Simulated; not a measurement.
# Caesium, diamond under r²SCAN: ground state and equation of state

The plan for caesium in the diamond structure: relax it, solve it on a dense k-mesh, switch on spin-orbit coupling, then scale the cell to 7 volumes from 88 to 112 % of the relaxed one and try a fit of the equation of state. The k-meshes are 5×5×5 for the relaxation; 8×8×8 for the dense run; 5×5×5 for spin-orbit coupling; 6×6×6 for the volumes.

This is Cs in the diamond structure; at room conditions it is bcc.

Program: an electronic-structure code. Level of theory: DFT r2SCAN, plane waves (500 eV) with PAW, scalar-relativistic; the PAW data stem from PBE, with regenerated cores. These are calculated values, not measurements.

**1. Starting point**

It takes space group Fd-3m (No. 227, cubic). The conventional cell has a = 10.605 Å, b = 10.605 Å, c = 10.605 Å, α = 90.00°, β = 90.00°, γ = 90.00°.

Structure file:

```xyz
2
Lattice="0.0000 5.3027 5.3027 5.3027 0.0000 5.3027 5.3027 5.3027 0.0000" Properties=species:S:1:pos:R:3 pbc="T T T"
Cs    1.3257    1.3257    1.3257
Cs    9.2797    9.2797    9.2797
```

**2. Geometry optimisation**

File input.yaml:

```yaml
crystal:
  lattice:
    - [0.0, 5.3027061682, 5.3027061682]
    - [5.3027061682, 0.0, 5.3027061682]
    - [5.3027061682, 5.3027061682, 0.0]
  atoms:
    - { symbol: Cs, position: [0.125, 0.125, 0.125] }
    - { symbol: Cs, position: [0.875, 0.875, 0.875] }
hamiltonian:
  xc: r2scan
  pseudopotentials:
    kind: paw
    paw:
      Cs: "pseudopotentials/Cs.paw"
basis:
  ecutwfc: 500
  fft_grid_basis: typed
kpoints:
  mp_grid: { grid: [5, 5, 5], shift: [0, 0, 0] }
magnetization:
  spin_polarized: false
scf:
  occupations: { method: fermi_dirac, width: 0.1 }
relax:
  max_steps: 60
  f_tol: 0.01
  cell: {}
```

On the command line:

```bash
$ dft run input.yaml --threads 1 --pin off --max-ram 3584MiB --backend cpu --events-out ev --progress --plain --runs-dir out
```

The program printed (excerpt; [...] marks lines left out):

```text
[...]
Pseudopotentials: kind: paw
Pseudopotential: Cs, paw, valence charge 9, recommended cutoff 500 eV (meta_gga), <dir>
Functional definition: r2SCAN
[...]
Crystal: 2 atoms, lattice volume = 298.210 Å³
Basis set: ecut = 500 eV, 7631 PW (Γ), exchange–correlation on 240×240×240 points (64 copies of the dense FFT grid, shifted against one another)
Bands: 13, of which v1, the nominal top of the filled ones, is band 9 counted from 1 (8 counted from 0)
Symmetry: 48 space group operations
Space group: Fd-3m (ITA 227), of the structure as read, at distance tolerance 6.7e-5 Å
k-points: 10 of 125
[...]
SCF iter   1: F=—  HF=-11371.274908 eV  |F-HF|=—  |Δ(HF+E_count)|=         —  Δρ=2.59e-3  dr2=7.88e-2  dr2_τ=5.46e-4  ethr=1.77e-3  ⟨swp⟩=6.3  Hψ=858  notcnv=0
[...]
relax step   1: F+E_penalty+E_count = -11371.28050662 eV  Δ(F+E_penalty+E_count) = +0.000e0 eV  max|allowed force component| = 1.156e-18 eV/Å  Δτ_max = 0.0000 Å  P = +0.073 GPa  Ω = 298.210 Å³  (9 SCF iters, dr2 threshold 1.00e-7 eV, accepted)
[...]
relax step   5: F+E_penalty+E_count = -11371.29605325 eV  Δ(F+E_penalty+E_count) = -7.711e-4 eV  max|allowed force component| = 1.879e-17 eV/Å  Δτ_max = 0.0000 Å  P = +0.000 GPa  Ω = 365.213 Å³  energy of the carried Pulay correction = -1.226e-4 eV  (10 SCF iters, accepted)
[...]
relax step   6: F+E_penalty+E_count = -11371.29614814 eV  Δ(F+E_penalty+E_count) = -9.489e-5 eV  max|allowed force component| = 1.561e-17 eV/Å  Δτ_max = 0.0000 Å  P = +0.000 GPa  Ω = 365.213 Å³  stress off target by 8.57e-5 GPa  SCF on the basis re-selected at this cell (its energy is not [...]
SCF converged after 5 iterations
Free energy (F): -11371.296148 eV
[...]
E sigma→0 (E₀):  -11371.260813 eV
Entropy (-TS):   -0.070671 eV (-35.335 meV/atom)
Fermi energy:    0.798672 eV
[...]
--- Forces (eV/Å), atoms counted from 1 ---
  atom   1  Cs    -0.00000000    -0.00000000    -0.00000000
  atom   2  Cs     0.00000000     0.00000000     0.00000000
[...]
--- Stress (GPa, compression-positive) ---
        0.000086      -0.000000      -0.000000
        0.000000       0.000086       0.000000
        0.000000      -0.000000       0.000086
  P = ⅓ Tr σ = 0.0001 GPa (0.001 kbar)
--- Relaxed structure (5 steps of the walk, 5 accepted, 1 SCFs on fresh bases) ---
  F+E_penalty+E_count = -11371.29614814 eV   max|allowed force component| = 1.561e-17 eV/Å   (the final SCF, on the basis selected at the relaxed cell)
  cell:  # Å, volume = 365.2134 Å³
    - [2.5523136492511085e-33, 5.673341131454877, 5.673341131454877]
    - [5.673341131454877, 9.060208395992473e-34, 5.673341131454877]
    - [5.673341131454877, 5.673341131454877, 1.767307895433132e-33]
  atoms:
    - { symbol: Cs, position: [0.125, 0.125, 0.125] }
    - { symbol: Cs, position: [0.8749999999999999, 0.8749999999999999, 0.8749999999999999] }
```

Run time: 99 s. Hardware: 1 thread of Intel Xeon Platinum 8259CL at 2.50GHz (Skylake/Cascade Lake), shared host; peak memory 1.6 GiB.

Step by step:

| step | energy change (meV/atom) | largest force (eV/Å) | pressure (GPa) | volume (Å³/atom) |
| --- | --- | --- | --- | --- |
| 1 | 0.00 | 0.0000 | 0.07 | 149.105 |
| 2 | -0.29 | 0.0000 | 0.07 | 149.742 |
| 3 | -6.83 | 0.0000 | 0.03 | 171.654 |
| 4 | -7.39 | 0.0000 | -0.02 | 189.744 |
| 5 | -7.77 | 0.0000 | 0.00 | 182.607 |
| 6 | -7.82 | 0.0000 | 0.00 | 182.607 |

Steps that repeat a cell are solved on a basis chosen anew, so their changes of energy are no gain of the relaxation.

The cell of the run, before and after:

|  | before | after | change |
| --- | --- | --- | --- |
| a (Å) | 7.499 | 8.023 | +7.0 % |
| b (Å) | 7.499 | 8.023 | +7.0 % |
| c (Å) | 7.499 | 8.023 | +7.0 % |
| volume (Å³/atom) | 149.105 | 182.607 | +22.5 % |
| shortest distance (Å) | 4.592 | 4.913 | +7.0 % |
| space group (spins left aside) | Fd-3m | Fd-3m | same |

**3. Dense single point**

File input.yaml:

```yaml
crystal:
  lattice:
    - [0.0, 5.6733411315, 5.6733411315]
    - [5.6733411315, 0.0, 5.6733411315]
    - [5.6733411315, 5.6733411315, 0.0]
  atoms:
    - { symbol: Cs, position: [0.125, 0.125, 0.125] }
    - { symbol: Cs, position: [0.875, 0.875, 0.875] }
hamiltonian:
  xc: r2scan
  pseudopotentials:
    kind: paw
    paw:
      Cs: "pseudopotentials/Cs.paw"
basis:
  ecutwfc: 500
  fft_grid_basis: typed
kpoints:
  mp_grid: { grid: [8, 8, 8], shift: [0, 0, 0] }
magnetization:
  spin_polarized: false
scf:
  occupations: { method: fermi_dirac, width: 0.1 }
output:
  write_density: true
  write_potential: true
  elf: true
  volumetric_format: npy
```

On the command line:

```bash
$ dft run input.yaml --threads 1 --pin off --max-ram 3584MiB --backend cpu --events-out ev --progress --plain --runs-dir out
```

The program printed (excerpt; [...] marks lines left out):

```text
[...]
Pseudopotentials: kind: paw
Pseudopotential: Cs, paw, valence charge 9, recommended cutoff 500 eV (meta_gga), <dir>
Functional definition: r2SCAN
[...]
Crystal: 2 atoms, lattice volume = 365.213 Å³
Basis set: ecut = 500 eV, 9305 PW (Γ), exchange–correlation on 240×240×240 points (64 copies of the dense FFT grid, shifted against one another)
Bands: 13, of which v1, the nominal top of the filled ones, is band 9 counted from 1 (8 counted from 0)
Symmetry: 48 space group operations
Space group: Fd-3m (ITA 227), of the structure as read, at distance tolerance 7.1e-5 Å
k-points: 29 of 512
[...]
SCF iter   1: F=—  HF=-11371.290933 eV  |F-HF|=—  |Δ(HF+E_count)|=         —  Δρ=1.97e-3  dr2=4.43e-2  dr2_τ=4.40e-4  ethr=1.77e-3  ⟨swp⟩=6.4  Hψ=2490  notcnv=0
[...]
SCF iter   6: F=-11371.295882 eV  HF=-11371.295882 eV  |F-HF|=1.58e-7  |Δ(HF+E_count)|=   1.02e-5  Δρ=1.67e-6  dr2=3.06e-8  dr2_τ=7.45e-10  ethr=5.56e-10  ⟨swp⟩=6.0  Hψ=2343  notcnv=0
[...]
SCF converged after 6 iterations
Free energy (F): -11371.295882 eV
[...]
E sigma→0 (E₀):  -11371.260821 eV
Entropy (-TS):   -0.070122 eV (-35.061 meV/atom)
Fermi energy:    0.801505 eV
[...]
--- Band table (eV; the first three rows and the last of 29) ---
  k-point 0: bands = ["-24.5525", "-24.5349", "-11.0273", "-11.0273", "-11.0273", "-10.9315", "-10.9315", "-10.9315", "-0.5810", "2.2597", "2.2597", "2.2862", "2.2862"]
[...]
```

Wall time 33 s (1 thread of Intel Xeon Platinum 8259CL at 2.50GHz (Skylake/Cascade Lake), shared host); peak memory 1.4 GiB.

Axes a, b and c in the maps are those of this run's conventional cell (a, b, c = 11.347, 11.347, 11.347 Å).

Density in a lattice plane of the grid's cell (edges 11.35 and 11.35 Å, at 0.125 of the third edge), which holds Cs.

Values in e/Å³, 12 rows by 12 columns:
```
0.01 0.01 0.01 0.01 0.01 0.01 0.01 0.01 0.01 0.01 0.01 0.01
0.01 0.01 0.01 0.01 0.01 0.01 0.01 0.01 0.01 0.01 0.01 0.01
0.00 0.00 0.00 0.00 0.01 0.01 0.02 0.13 0.12 0.02 0.01 0.01
0.00 0.00 0.00 0.00 0.01 0.01 0.12 1.10 1.10 0.12 0.01 0.01
0.00 0.00 0.00 0.00 0.01 0.01 0.12 1.11 1.10 0.13 0.01 0.01
0.00 0.00 0.00 0.00 0.01 0.01 0.02 0.12 0.12 0.02 0.01 0.01
0.01 0.01 0.01 0.01 0.01 0.01 0.01 0.01 0.01 0.01 0.01 0.01
0.01 0.01 0.01 0.01 0.01 0.01 0.01 0.01 0.01 0.01 0.01 0.01
0.02 0.13 0.12 0.02 0.01 0.01 0.00 0.00 0.00 0.00 0.01 0.01
0.12 1.10 1.10 0.12 0.01 0.01 0.00 0.00 0.00 0.00 0.01 0.01
0.12 1.11 1.10 0.13 0.01 0.01 0.00 0.00 0.00 0.00 0.01 0.01
0.02 0.12 0.12 0.02 0.01 0.01 0.00 0.00 0.00 0.00 0.01 0.01
```
Columns run along the first of these edges and rows up along the second, over one cell in 12 and 12 even steps from the bottom left corner. Atoms in the plane (fractional): Cs at (0.12, 0.12), Cs at (0.62, 0.62).

ELF in the same plane.

Values, 12 rows by 12 columns:
```
0.25 0.06 0.06 0.25 0.34 0.28 0.37 0.37 0.37 0.37 0.28 0.34
0.37 0.37 0.37 0.37 0.29 0.34 0.24 0.06 0.06 0.24 0.34 0.28
0.24 0.16 0.16 0.24 0.37 0.25 0.05 0.55 0.55 0.06 0.24 0.37
0.16 0.07 0.07 0.16 0.37 0.06 0.56 0.78 0.77 0.55 0.06 0.37
0.16 0.07 0.07 0.16 0.37 0.06 0.56 0.78 0.78 0.55 0.06 0.37
0.24 0.16 0.16 0.24 0.37 0.25 0.05 0.56 0.56 0.05 0.24 0.37
0.37 0.37 0.37 0.37 0.28 0.34 0.25 0.06 0.06 0.25 0.34 0.28
0.24 0.06 0.06 0.24 0.34 0.28 0.37 0.37 0.37 0.37 0.29 0.34
0.05 0.55 0.55 0.06 0.24 0.37 0.24 0.16 0.16 0.24 0.37 0.25
0.56 0.78 0.77 0.55 0.06 0.37 0.16 0.07 0.07 0.16 0.37 0.06
0.56 0.78 0.78 0.55 0.06 0.37 0.16 0.07 0.07 0.16 0.37 0.06
0.05 0.56 0.56 0.05 0.24 0.37 0.24 0.16 0.16 0.24 0.37 0.25
```
Columns run along the first of these edges and rows up along the second, over one cell in 12 and 12 even steps from the bottom left corner. Atoms in the plane (fractional): Cs at (0.12, 0.12), Cs at (0.62, 0.62).

Both are smooth fields of the valence electrons: close to the nuclei they are not physical.

**4. A two-component run at the same geometry**

input.yaml: that of step 3 with these lines changed.

```diff
@@ -11,3 +11,3 @@
   pseudopotentials:
-    kind: paw
+    kind: paw_fr
     paw:
@@ -18,11 +18,7 @@
 kpoints:
-  mp_grid: { grid: [8, 8, 8], shift: [0, 0, 0] }
+  mp_grid: { grid: [5, 5, 5], shift: [0, 0, 0] }
 magnetization:
-  spin_polarized: false
+  noncollinear: true
+  spin_orbit: true
 scf:
   occupations: { method: fermi_dirac, width: 0.1 }
-output:
-  write_density: true
-  write_potential: true
-  elf: true
-  volumetric_format: npy
```

On the command line:

```bash
$ dft run input.yaml --threads 1 --pin off --max-ram 3584MiB --backend cpu --events-out ev --progress --plain --runs-dir out
```

The program printed (excerpt; [...] marks lines left out):

```text
[...]
Pseudopotentials: kind: paw_fr
Pseudopotential: Cs, paw_fr, valence charge 9, recommended cutoff 500 eV (meta_gga), <dir>
Functional definition: r2SCAN
[...]
non-collinear run that drives no moment, with spin-orbit: no starting moment large enough to seed its density (crystal.atoms[].spin), no starting occupations that ask for one, no magnetisation constraint and no magnetic field, so the semilocal B_xc is pinned to zero
Crystal: 2 atoms, lattice volume = 365.213 Å³
Basis set: ecut = 500 eV, 9305 PW (Γ), exchange–correlation on 240×240×240 points (64 copies of the dense FFT grid, shifted against one another)
Bands: 26, of which v1, the nominal top of the filled ones, is band 18 counted from 1 (17 counted from 0)
Symmetry: 48 space group operations + 48 with time reversal
Magnetic group: BNS 227.129 (UNI 1631), of the structure as read, at distance tolerance 7.1e-5 Å
[...]
spin=Noncollinear: Resta preconditioning applied to the charge; magnetization (m_x, m_y, m_z) channels mix plain (no charge-response kernel on spin).
[...]
SCF iter   8: F=-11345.624419 eV  HF=-11345.624419 eV  |F-HF|=5.89e-8  |Δ(HF+E_count)|=   6.07e-7  Δρ=1.48e-6  dr2=1.41e-8  dr2_τ=1.19e-10  dr2_m=0.00e0 (ungated)  ethr=5.56e-10  |M|=0.00e0 ∫|m|=0.00e0 μB  |m|>n=0.0e0 m-floor=0.0e0 τ_xc=0.0e0  ⟨swp⟩=3.6  Hψ=361  notcnv=0
[...]
SCF converged after 8 iterations
Magnetization: |M| = 0.0000 μB,  M = (+0.0000, +0.0000, +0.0000) μB
Absolute magnetization: 0.0000 μB (∫|m|)
  site 0: m = (+0.0000, +0.0000, +0.0000) μB, |m| = 0.0000 μB  (R = 2.03 Å)
  site 1: m = (+0.0000, +0.0000, +0.0000) μB, |m| = 0.0000 μB  (R = 2.03 Å)
Free energy (F): -11345.624419 eV
[...]
E sigma→0 (E₀):  -11345.589039 eV
Entropy (-TS):   -0.070760 eV (-35.380 meV/atom)
Fermi energy:    0.796362 eV
[...]
```

It took 62 s on 1 thread of Intel Xeon Platinum 8259CL at 2.50GHz (Skylake/Cascade Lake), shared host; peak memory 1.8 GiB.

With and without spin-orbit coupling:

|  | scalar-relativistic | with spin-orbit coupling |
| --- | --- | --- |
| k-mesh | 8×8×8 | 5×5×5 |
| gap on the mesh | none (levels filled in part) | none (levels filled in part) |

The meshes differ, so small differences between the columns need not come from spin-orbit coupling.

**5. The cell scaled to 88 % of its volume**

File input.yaml:

```yaml
crystal:
  lattice:
    - [0.0, 5.4366718706, 5.4366718706]
    - [5.4366718706, 0.0, 5.4366718706]
    - [5.4366718706, 5.4366718706, 0.0]
  atoms:
    - { symbol: Cs, position: [0.125, 0.125, 0.125] }
    - { symbol: Cs, position: [0.875, 0.875, 0.875] }
hamiltonian:
  xc: r2scan
  pseudopotentials:
    kind: paw
    paw:
      Cs: "pseudopotentials/Cs.paw"
basis:
  ecutwfc: 500
  fft_grid_basis: typed
kpoints:
  mp_grid: { grid: [6, 6, 6], shift: [0, 0, 0] }
magnetization:
  spin_polarized: false
scf:
  occupations: { method: fermi_dirac, width: 0.1 }
  lower_state_search: "off"
output:
  stress: true
```

On the command line:

```bash
$ dft run input.yaml --threads 1 --pin off --max-ram 3584MiB --backend cpu --events-out ev --progress --plain --runs-dir out
```

The program printed (excerpt; [...] marks lines left out):

```text
[...]
Pseudopotentials: kind: paw
Pseudopotential: Cs, paw, valence charge 9, recommended cutoff 500 eV (meta_gga), <dir>
Functional definition: r2SCAN
[...]
Crystal: 2 atoms, lattice volume = 321.388 Å³
Basis set: ecut = 500 eV, 8099 PW (Γ), exchange–correlation on 240×240×240 points (64 copies of the dense FFT grid, shifted against one another)
Bands: 13, of which v1, the nominal top of the filled ones, is band 9 counted from 1 (8 counted from 0)
Symmetry: 48 space group operations
Space group: Fd-3m (ITA 227), of the structure as read, at distance tolerance 6.8e-5 Å
k-points: 16 of 216
[...]
SCF iter   1: F=-11371.268870 eV  HF=-11371.283624 eV  |F-HF|=1.48e-2  |Δ(HF+E_count)|=         —  Δρ=2.31e-3  dr2=6.26e-2  dr2_τ=4.99e-4  ethr=1.77e-3  ⟨swp⟩=6.2  Hψ=1445  notcnv=0
[...]
SCF iter   7: F=-11371.286460 eV  HF=-11371.286459 eV  |F-HF|=9.45e-7  |Δ(HF+E_count)|=   2.23e-5  Δρ=2.57e-6  dr2=4.37e-8  dr2_τ=3.05e-10  ethr=5.56e-10  ⟨swp⟩=4.1  Hψ=1130  notcnv=0
[...]
SCF converged after 7 iterations
Free energy (F): -11371.286460 eV
[...]
E sigma→0 (E₀):  -11371.247306 eV
Entropy (-TS):   -0.078308 eV (-39.154 meV/atom)
Fermi energy:    1.178914 eV
[...]
--- Stress (GPa, compression-positive) ---
        0.055573       0.000000      -0.000000
        0.000000       0.055573      -0.000000
       -0.000000       0.000000       0.055573
  P = ⅓ Tr σ = 0.0556 GPa (0.556 kbar)
```

Run time: 25 s. Hardware: 1 thread of Intel Xeon Platinum 8259CL at 2.50GHz (Skylake/Cascade Lake), shared host; peak memory 1.6 GiB.

**6. The cell scaled to 92 % of its volume**

input.yaml: that of step 5 with these lines changed.

```diff
@@ -2,5 +2,5 @@
   lattice:
-    - [0.0, 5.4366718706, 5.4366718706]
-    - [5.4366718706, 0.0, 5.4366718706]
-    - [5.4366718706, 5.4366718706, 0.0]
+    - [0.0, 5.5178281918, 5.5178281918]
+    - [5.5178281918, 0.0, 5.5178281918]
+    - [5.5178281918, 5.5178281918, 0.0]
   atoms:
```

On the command line:

```bash
$ dft run input.yaml --threads 1 --pin off --max-ram 3584MiB --backend cpu --events-out ev --progress --plain --runs-dir out
```

The program printed (excerpt; [...] marks lines left out):

```text
[...]
Pseudopotentials: kind: paw
Pseudopotential: Cs, paw, valence charge 9, recommended cutoff 500 eV (meta_gga), <dir>
Functional definition: r2SCAN
[...]
Crystal: 2 atoms, lattice volume = 335.996 Å³
Basis set: ecut = 500 eV, 8609 PW (Γ), exchange–correlation on 240×240×240 points (64 copies of the dense FFT grid, shifted against one another)
Bands: 13, of which v1, the nominal top of the filled ones, is band 9 counted from 1 (8 counted from 0)
Symmetry: 48 space group operations
Space group: Fd-3m (ITA 227), of the structure as read, at distance tolerance 7.0e-5 Å
k-points: 16 of 216
[...]
SCF iter   1: F=-11371.275705 eV  HF=-11371.287075 eV  |F-HF|=1.14e-2  |Δ(HF+E_count)|=         —  Δρ=2.17e-3  dr2=5.55e-2  dr2_τ=4.74e-4  ethr=1.77e-3  ⟨swp⟩=6.2  Hψ=1437  notcnv=0
[...]
SCF iter   7: F=-11371.290973 eV  HF=-11371.290973 eV  |F-HF|=3.17e-7  |Δ(HF+E_count)|=   5.05e-6  Δρ=1.29e-6  dr2=2.55e-8  dr2_τ=3.55e-11  ethr=5.56e-10  ⟨swp⟩=6.9  Hψ=860  notcnv=0
[...]
SCF converged after 7 iterations
Free energy (F): -11371.290973 eV
[...]
E sigma→0 (E₀):  -11371.253395 eV
Entropy (-TS):   -0.075157 eV (-37.578 meV/atom)
Fermi energy:    1.047335 eV
[...]
--- Stress (GPa, compression-positive) ---
        0.042434       0.000000      -0.000000
        0.000000       0.042434       0.000000
        0.000000       0.000000       0.042434
  P = ⅓ Tr σ = 0.0424 GPa (0.424 kbar)
```

It took 22 s on 1 thread of Intel Xeon Platinum 8259CL at 2.50GHz (Skylake/Cascade Lake), shared host; peak memory 1.6 GiB.

**7. The cell scaled to 96 % of its volume**

input.yaml: that of step 6 with these lines changed.

```diff
@@ -2,5 +2,5 @@
   lattice:
-    - [0.0, 5.5178281918, 5.5178281918]
-    - [5.5178281918, 0.0, 5.5178281918]
-    - [5.5178281918, 5.5178281918, 0.0]
+    - [0.0, 5.5966649601, 5.5966649601]
+    - [5.5966649601, 0.0, 5.5966649601]
+    - [5.5966649601, 5.5966649601, 0.0]
   atoms:
```

On the command line:

```bash
$ dft run input.yaml --threads 1 --pin off --max-ram 3584MiB --backend cpu --events-out ev --progress --plain --runs-dir out
```

The program printed (excerpt; [...] marks lines left out):

```text
[...]
Pseudopotentials: kind: paw
Pseudopotential: Cs, paw, valence charge 9, recommended cutoff 500 eV (meta_gga), <dir>
Functional definition: r2SCAN
[...]
Crystal: 2 atoms, lattice volume = 350.605 Å³
Basis set: ecut = 500 eV, 8873 PW (Γ), exchange–correlation on 240×240×240 points (64 copies of the dense FFT grid, shifted against one another)
Bands: 13, of which v1, the nominal top of the filled ones, is band 9 counted from 1 (8 counted from 0)
Symmetry: 48 space group operations
Space group: Fd-3m (ITA 227), of the structure as read, at distance tolerance 7.1e-5 Å
k-points: 16 of 216
[...]
SCF iter   1: F=-11371.280315 eV  HF=-11371.288846 eV  |F-HF|=8.53e-3  |Δ(HF+E_count)|=         —  Δρ=2.06e-3  dr2=4.92e-2  dr2_τ=4.57e-4  ethr=1.77e-3  ⟨swp⟩=6.3  Hψ=1437  notcnv=0
[...]
SCF iter   6: F=-11371.293952 eV  HF=-11371.293951 eV  |F-HF|=3.76e-7  |Δ(HF+E_count)|=   1.49e-5  Δρ=1.89e-6  dr2=3.77e-8  dr2_τ=9.56e-10  ethr=5.56e-10  ⟨swp⟩=4.1  Hψ=1150  notcnv=0
[...]
SCF converged after 6 iterations
Free energy (F): -11371.293952 eV
[...]
E sigma→0 (E₀):  -11371.257461 eV
Entropy (-TS):   -0.072980 eV (-36.490 meV/atom)
Fermi energy:    0.921756 eV
[...]
--- Stress (GPa, compression-positive) ---
        0.022890       0.000000      -0.000000
        0.000000       0.022890       0.000000
       -0.000000       0.000000       0.022890
  P = ⅓ Tr σ = 0.0229 GPa (0.229 kbar)
```

Wall time 25 s (1 thread of Intel Xeon Platinum 8259CL at 2.50GHz (Skylake/Cascade Lake), shared host); peak memory 1.6 GiB.

**8. The cell scaled to 100 % of its volume**

input.yaml: that of step 7 with these lines changed.

```diff
@@ -2,5 +2,5 @@
   lattice:
-    - [0.0, 5.5966649601, 5.5966649601]
-    - [5.5966649601, 0.0, 5.5966649601]
-    - [5.5966649601, 5.5966649601, 0.0]
+    - [0.0, 5.6733411315, 5.6733411315]
+    - [5.6733411315, 0.0, 5.6733411315]
+    - [5.6733411315, 5.6733411315, 0.0]
   atoms:
```

On the command line:

```bash
$ dft run input.yaml --threads 1 --pin off --max-ram 3584MiB --backend cpu --events-out ev --progress --plain --runs-dir out
```

The program printed (excerpt; [...] marks lines left out):

```text
[...]
Pseudopotentials: kind: paw
Pseudopotential: Cs, paw, valence charge 9, recommended cutoff 500 eV (meta_gga), <dir>
Functional definition: r2SCAN
[...]
Crystal: 2 atoms, lattice volume = 365.213 Å³
Basis set: ecut = 500 eV, 9305 PW (Γ), exchange–correlation on 240×240×240 points (64 copies of the dense FFT grid, shifted against one another)
Bands: 13, of which v1, the nominal top of the filled ones, is band 9 counted from 1 (8 counted from 0)
Symmetry: 48 space group operations
Space group: Fd-3m (ITA 227), of the structure as read, at distance tolerance 7.1e-5 Å
k-points: 16 of 216
[...]
SCF iter   1: F=-11371.282684 eV  HF=-11371.290046 eV  |F-HF|=7.36e-3  |Δ(HF+E_count)|=         —  Δρ=1.97e-3  dr2=4.42e-2  dr2_τ=4.41e-4  ethr=1.77e-3  ⟨swp⟩=6.2  Hψ=1435  notcnv=0
[...]
SCF iter   6: F=-11371.295105 eV  HF=-11371.295105 eV  |F-HF|=1.62e-7  |Δ(HF+E_count)|=   9.63e-6  Δρ=1.68e-6  dr2=3.20e-8  dr2_τ=7.12e-10  ethr=5.56e-10  ⟨swp⟩=4.0  Hψ=1143  notcnv=0
[...]
SCF converged after 6 iterations
Free energy (F): -11371.295105 eV
[...]
E sigma→0 (E₀):  -11371.259383 eV
Entropy (-TS):   -0.071443 eV (-35.722 meV/atom)
Fermi energy:    0.803684 eV
[...]
--- Stress (GPa, compression-positive) ---
        0.003078       0.000000       0.000000
        0.000000       0.003078       0.000000
       -0.000000       0.000000       0.003078
  P = ⅓ Tr σ = 0.0031 GPa (0.031 kbar)
```

It took 27 s on 1 thread of Intel Xeon Platinum 8259CL at 2.50GHz (Skylake/Cascade Lake), shared host; peak memory 1.6 GiB.

(Part 1 of 2 ends here.)
